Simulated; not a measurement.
**YCl: from a guess to a relaxed structure**

Where does this trial cell of YCl go when cell and atoms are let free?

Method: DFT PBE, scalar-relativistic, plane waves, PAW.

2 further runs of the same task are left out: 1 that didn't finish, 1 set aside as unsound or not needed.

## Step 1: The system as given

The structure is trigonal, space group P-3m1 (No. 164). The conventional cell has a = 3.742 Å, b = 3.742 Å, c = 36.098 Å, α = 90.00°, β = 90.00°, γ = 120.00°. Around Y (site symmetry 3m) lie 3 Cl at 2.78 Å. Cl (site symmetry 3m) has 3 Y at 2.78 Å as nearest neighbours.

Structure file:

```xyz
4
Lattice="3.7418 0.0000 0.0000 -1.8709 3.2405 0.0000 0.0000 0.0000 36.0982" Properties=species:S:1:pos:R:3 pbc="T T F"
Y     1.8709    1.0802    9.0766
Y     0.0000    2.1603   11.9234
Cl    0.0000    0.0000    7.3246
Cl    0.0000    0.0000   13.6754
```

The start is the relaxed end of an invented cell (made as: species swapped into a sheet of the YCl type), taken up again for a closer look.

Only a and b are periodic; c spans vacuum, so the box's volume, pressure and space group aren't properties of the sheet.

## Step 2: Probe: one point on a coarse mesh

input.yaml

```yaml
crystal:
  lattice:
    - [3.741812, 0.0, 0.0]
    - [-1.870906, 3.240504, 0.0]
    - [0.0, 0.0, 36.098171]
  atoms:
    - { symbol: "Y", position: [0.666667, 0.333333, 0.251443] }
    - { symbol: "Y", position: [0.333333, 0.666667, 0.330304] }
    - { symbol: Cl, position: [0.0, 0.0, 0.202909] }
    - { symbol: Cl, position: [0.0, 0.0, 0.378838] }
  periodic: [true, true, false]
basis:
  ecutwfc: 420
kpoints:
  mp_grid: { grid: [6, 6, 1] }
hamiltonian:
  xc: pbe
scf:
  occupations: { method: gaussian, width: 0.1 }
  lower_state_search: "off"
output:
  forces: true
  stress: true
  eigenvalues: true
```

Launch:

```bash
$ dft run input.yaml --threads 1 --pin off --max-ram 3072MiB --backend cpu --events-out ev --progress --plain --runs-dir out
```

Output:

```text
Warning: the atoms were moved onto the symmetric positions of the space group found under crystal.symmetry.tolerance 1.0e-5 (fractional; no operation is sought that the atoms, as they stand in a round, miss by more than twice it, and no atom is moved by as much as it), and the run uses the moved positions. Before a round's move an operation carried an atom to 3.74e-6 Å from where it should land, the largest such distance. Atom 0 (counting from 0) moved farthest, by 2.16e-6 Å; the longest move in fractions of the cell, of whichever atom, is 0.04 of the tolerance, in 1 round. To run the atoms as typed, lower crystal.symmetry.tolerance until the operations that they miss are no longer found, or set crystal.symmetry.detect: false (a key that needs symmetry detection or time reversal refuses this as the deck is read). The positions used, in the order of the run's atom list: position: [0.6666666666666666, 0.3333333333333333, 0.251443]; position: [0.3333333333333333, 0.6666666666666666, 0.330304]; position: [0.0, 0.0, 0.202909]; position: [0.0, 0.0, 0.378838]; The lattice was moved too: crystal.lattice keeps the space group found at crystal.symmetry.tolerance 1.0e-5 only nearly: the operation that it misses by the most changes a squared length by the fraction 1.33e-7. The run uses the lattice that is a stretch of the typed one, with no rotation, onto the one that keeps every operation to a double's rounding (on a very oblique basis the stretch itself rounds by more); the deck's lattice vector that moved farthest moved by 1.43e-7 Å. To run the lattice as typed, set crystal.symmetry.tolerance under 1.32e-7, the least fraction by which an operation that the lattice misses changes a squared length (the same key also sets how far an atom may lie from its image, so lowering it can lose operations that the atoms keep only within it), or set crystal.symmetry.detect: false, as for the atoms. crystal.lattice made exact, in Å and degrees: [[3.741811856710062, 0.0, 0.0], [-1.870905928355031, 3.2405041240927313, 0.0], [0.0, 0.0, 36.098171]]. Pasted over the deck's crystal.lattice, beside positions in fractional coordinates, it runs the same cell (given as lengths and angles, that cell in the form's own orientation, a rigid turn of the misfit's size from the one run here, for which a checkpoint.post_process_only pass over this run's state can be refused: where this run relaxes nothing, give such a pass this deck's own crystal.lattice, as typed; behind a relaxation, as crystal.lattice, the state's own cell, identity.cell in its checkpoint.json), and a matrix so pasted ends this notice, except on a very skew basis of the lattice, where the rounding of the pasted numbers themselves can read as a misfit: the cell is then moved again, and that move is told again. The lattice as run is in this notice's lattice.as_run_ang field (Run.prep()["deck_notices"] in Python, the deck_notice line of an events file, deck_notices of dft run --dry-run=json, or deck_notices in record.json in the deck's checkpoint.write directory).
Warning: RAYON_NUM_THREADS=1 ignored (pool sized by the plan → 1); use --threads N
Engine: dft, x86_64-unknown-linux-gnu
Pseudopotentials: kind: paw
Pseudopotential: Y, paw, valence charge 11, recommended cutoff 420 eV (normal), Y.paw
Pseudopotential: Cl, paw, valence charge 7, recommended cutoff 420 eV (normal), Cl.paw
Functional definition: PBE
  parameter kappa = 0.804
  parameter beta = 0.06672455060314922
  exchange = pbe_x(kappa = kappa, mu = beta*pi^2/3)
  correlation = pbe_c(beta = beta)
Crystal: 4 atoms, lattice volume = 437.703 Å³
Basis set: ecut = 420 eV, 8617 PW (Γ), exchange–correlation on 54×54×486 points (8 copies of the dense FFT grid, shifted against one another)
Bands: 22, of which v1, the nominal top of the filled ones, is band 18 counted from 1 (17 counted from 0)
Symmetry: 12 space group operations
Space group: P-3m1 (ITA 164), of the structure as read, at distance tolerance 7.6e-5 Å
k-points: 7 of 36
Non-local potential: Y, projectors of the file, l = 0: 3, l = 1: 2, l = 2: 2, l = 3: 1
Non-local potential: Cl, projectors of the file, l = 0: 2, l = 1: 2, l = 2: 2
PAW form: soft (Blöchl's): semilocal exchange-correlation on the pseudo side does not see the compensation charge
PAW one-centre angular grid: Y, 590 points (default); XC on 64 Gauss nodes
PAW one-centre angular grid: Cl, 110 points (default); XC on 64 Gauss nodes
Initial density: superposition of atomic densities (neutral atoms: chi_scale 0, normalization atom), corrected by the library's trained network
Initial wavefunctions: pseudopotential atomic-orbital guess
Functional: x = pbe(κ = 0.804, μ = 0.2195149727645171), c = pbe(β = 0.06672455060314922)
SCF iter   1: F=—  HF=-9862.241843 eV  |F-HF|=—  |Δ(HF+E_count)|=         —  Δρ=1.17e-3  dr2=2.39e-2  ethr=1.77e-3  ⟨swp⟩=9.3  Hψ=1038  notcnv=0
preconditioner: auto → LDOS  [metal: Δε(μ)=0.055 eV  Ē_g=5.578 eV  σ=0.100 eV  W_gap=0.28  n_scr=20 (ndim 8)  ℏωp=7.1 eV  f_vac=0.727  D(μ)=10.11/eV (n_scr^D=64)  β→1.0]
SCF iter   2: F=—  HF=-9862.241488 eV  |F-HF|=—  |Δ(HF+E_count)|=   3.55e-4  Δρ=6.26e-4  dr2=4.09e-3  ethr=6.63e-5  ⟨swp⟩=3.4  Hψ=361  notcnv=0
SCF iter   3: F=—  HF=-9862.241057 eV  |F-HF|=—  |Δ(HF+E_count)|=   4.31e-4  Δρ=4.49e-4  dr2=2.21e-3  ethr=1.14e-5  ⟨swp⟩=2.4  Hψ=242  notcnv=0
SCF iter   4: F=—  HF=-9862.240729 eV  |F-HF|=—  |Δ(HF+E_count)|=   3.28e-4  Δρ=1.40e-4  dr2=2.76e-4  ethr=6.15e-6  ⟨swp⟩=2.7  Hψ=243  notcnv=0
SCF iter   5: F=—  HF=-9862.240760 eV  |F-HF|=—  |Δ(HF+E_count)|=   3.06e-5  Δρ=5.39e-5  dr2=2.99e-5  ethr=7.67e-7  ⟨swp⟩=3.4  Hψ=299  notcnv=0
SCF iter   6: F=—  HF=-9862.240954 eV  |F-HF|=—  |Δ(HF+E_count)|=   1.95e-4  Δρ=2.37e-5  dr2=2.19e-6  ethr=8.30e-8  ⟨swp⟩=3.0  Hψ=288  notcnv=0
SCF iter   7: F=—  HF=-9862.240959 eV  |F-HF|=—  |Δ(HF+E_count)|=   4.97e-6  Δρ=1.00e-5  dr2=3.15e-7  ethr=6.09e-9  ⟨swp⟩=3.0  Hψ=315  notcnv=0
SCF iter   8: F=-9862.240961 eV  HF=-9862.240961 eV  |F-HF|=2.28e-7  |Δ(HF+E_count)|=   1.40e-6  Δρ=3.57e-6  dr2=3.43e-8  ethr=2.78e-10  ⟨swp⟩=11.6  Hψ=973  notcnv=0
SCF 1 converged in 8 iterations: F = -9862.240961 eV  dr2 = 3.43e-8
SCF converged after 8 iterations
Free energy (F): -9862.240961 eV
Harris-Foulkes:  -9862.240961 eV  (|F-HF|=2.28e-7)
Internal energy: -9862.186909 eV  (E = F + TS)
E sigma→0 (E₀):  -9862.213935 eV
Entropy (-TS):   -0.054052 eV (-13.513 meV/atom)
Fermi energy:    -4.709493 eV
--- Per-component energies (eV) ---
  E_band       = -740.022419
  E_kinetic    = 931.339602
  E_local      = -63010.703301  (includes V_loc(G=0)·N_el)
  E_nonlocal   = 156.225914
  E_hartree    = 30962.512246
  E_xc         = -560.793649
  E_vxc        = -641.972556  (∫ρ·V_xc dr)
  E_paw        = -6969.100051  (= ΣΔE_a)
  E_vpaw       = -99.939016  (= ΣTr[D̂ρ^β])
  E_aug_tail   = 0.000187  (compensation charges beyond the density's cutoff)
  E_ewald      = 28628.332143
  E_smearing   = -0.054052  (= −TS)
  E_closure    = 0.000000  (closes the sum)
  Σ components = -9862.240961   (vs F -9862.240961, Δ=0.00e0)
--- Forces (eV/Å), atoms counted from 1 ---
  atom   1  Y      0.00000000    -0.00000000     0.00567070
  atom   2  Y      0.00000000     0.00000000    -0.00567070
  atom   3  Cl    -0.00000000    -0.00000000     0.01018399
  atom   4  Cl    -0.00000000     0.00000000    -0.01018399
  max |Σ_I F_I| component: 9.25e-18 eV/Å
--- 2D stress c σ (N/m, compression-positive) ---
       -0.052666      -0.000000       0.000000
        0.000000      -0.052666       0.000000
        0.000000       0.000000       0.000000
  P = ½ c Tr σ = -0.0527 N/m
--- Band table (eV; the first three rows and the last of 7) ---
  k-point 0: bands = ["-47.6097", "-47.5779", "-27.7655", "-27.5129", "-27.4699", "-27.4699", "-27.4274", "-27.4274", "-21.1010", "-21.0835", "-10.1329", "-9.9056", "-8.7207", "-8.7207", "-8.6985", "-8.6985", "-6.6878", "-4.9367", "-2.9410", "-2.9410", "-2.9219", "-2.4280"]
  k-point 1: bands = ["-47.6013", "-47.5732", "-27.7314", "-27.5954", "-27.5166", "-27.4920", "-27.4602", "-27.4414", "-21.0358", "-21.0272", "-9.9075", "-9.7574", "-9.2492", "-9.1772", "-8.7978", "-8.7754", "-6.4106", "-4.8199", "-3.6276", "-2.8718", "-2.7333", "-2.4539"]
  k-point 2: bands = ["-47.5834", "-47.5650", "-27.7471", "-27.7197", "-27.6114", "-27.5341", "-27.4706", "-27.4696", "-20.9154", "-20.9093", "-10.0284", "-9.9548", "-9.5384", "-9.5005", "-8.9527", "-8.9321", "-5.8718", "-4.7925", "-4.4320", "-3.3421", "-2.3250", "-1.5847"]
  k-point 6: bands = ["-47.5644", "-47.5644", "-27.7436", "-27.6949", "-27.6949", "-27.6571", "-27.4998", "-27.4998", "-20.8237", "-20.8204", "-9.9522", "-9.9522", "-9.7024", "-9.7024", "-9.3553", "-9.3364", "-5.0605", "-4.7192", "-4.7192", "-2.3195", "-2.3195", "-1.8838"]
```

Wall time 6.4 s (1 thread of Intel Xeon Platinum 8259CL at 2.50GHz (Skylake/Cascade Lake), shared host); peak memory 0.61 GiB.

Read-out: largest force 0.01 eV/Å, gap on this mesh none (metal). The relaxation goes to the converged mesh at once.

[end of part 1 of 2]
